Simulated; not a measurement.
# CsB5: a trial structure relaxed, part 3 of 3

Where does this trial cell of CsB5 go when cell and atoms are let free?

DFT PBE, scalar-relativistic, plane waves, PAW.

## Step 6: Variant: ecutrho_ratio 6

Input file input.yaml:

```yaml
crystal:
  lattice:
    - [5.1403699494, 0.0, 0.0]
    - [-2.5701849747, 4.451690961, 0.0]
    - [0.0, 0.0, 2.8870619997]
  atoms:
    - { symbol: Cs, position: [0.0, 0.0, 0.0] }
    - { symbol: B, position: [0.5, 0.0, 0.5] }
    - { symbol: B, position: [0.5, 0.5, 0.5] }
    - { symbol: B, position: [0.0, 0.5, 0.5] }
    - { symbol: B, position: [0.3333333333, 0.6666666667, 0.0] }
    - { symbol: B, position: [0.6666666667, 0.3333333333, 0.0] }
basis:
  ecutwfc: 420
  ecutrho_ratio: 6
kpoints:
  mp_grid: { grid: [12, 12, 14] }
hamiltonian:
  xc: pbe
scf:
  occupations: { method: gaussian, width: 0.1 }
output:
  forces: true
  eigenvalues: true
  stress: true
```

On the command line:

```bash
> dft run input.yaml --threads 1 --pin off --max-ram 2048MiB --backend cpu --events-out ev --progress --plain --runs-dir out
```

Output, shortened:

```text
Warning: RAYON_NUM_THREADS=1 ignored (pool sized by the plan → 1); use --threads N
[...]
Pseudopotentials: kind: paw
Pseudopotential: Cs, paw, valence charge 9, recommended cutoff 420 eV (normal), Cs.paw
Pseudopotential: B, paw, valence charge 3, recommended cutoff 420 eV (normal), B.paw
Functional definition: PBE
[...]
Crystal: 6 atoms, lattice volume = 66.066 Å³
[...]
  atom   6  B     -0.00000000     0.00000000     0.00000000
[...]
--- Stress (GPa, compression-positive) ---
        0.004326      -0.000000       0.000000
       -0.000000       0.004326       0.000000
        0.000000       0.000000      -0.007820
  P = ⅓ Tr σ = 0.0003 GPa (0.003 kbar)
--- Band table (eV; the first three rows and the last of 152) ---
  k-point 0: bands = ["-11.5771", "-1.6572", "0.5719", "0.5719", "1.8783", "3.1578", "3.1578", "5.8777", "9.7076", "9.7076", "9.8415", "13.6044", "14.0842", "14.6255", "14.6255", "14.6477", "14.7849", "14.7849"]
[...]
```

It took 8.8 s on 1 thread of Arm Neoverse V2, shared host; peak memory 0.45 GiB.

```csv
run,ending,energy change,pressure (GPa),gap (eV),force (eV/Å),cycles,time
step 5,converged,0,0.0,0.00,0.00,-,53 s
variant,converged,0.0 meV/atom,0.0,0.00,0.00,7,8.8 s
```

Changing the numerical grids leaves the energy as it was (0.0 meV/atom).

## Step 7: Summary of results

This closing draws on all 3 parts. Changes of volume or cell count from the first structure of part 1.

| quantity | value |
| --- | --- |
| symmetry at the end (tolerance 0.05 Å) | space group P6/mmm (No. 191) |
| conventional cell | a = 5.140 Å, b = 5.140 Å, c = 2.887 Å, α = 90.00°, β = 90.00°, γ = 120.00° |
| volume | 11.01 Å³/atom |
| energy over the elements | +1.69 eV/atom |
| gap on the mesh | none (metal) |

What this shows: The space group P6/mmm (No. 191) is kept, and the volume per atom shrinks by 33.4 % from the first guess. With a positive formation energy it can't be a ground state. No finished test with a distortion of lower symmetry is shown, so the end may be a saddle point.
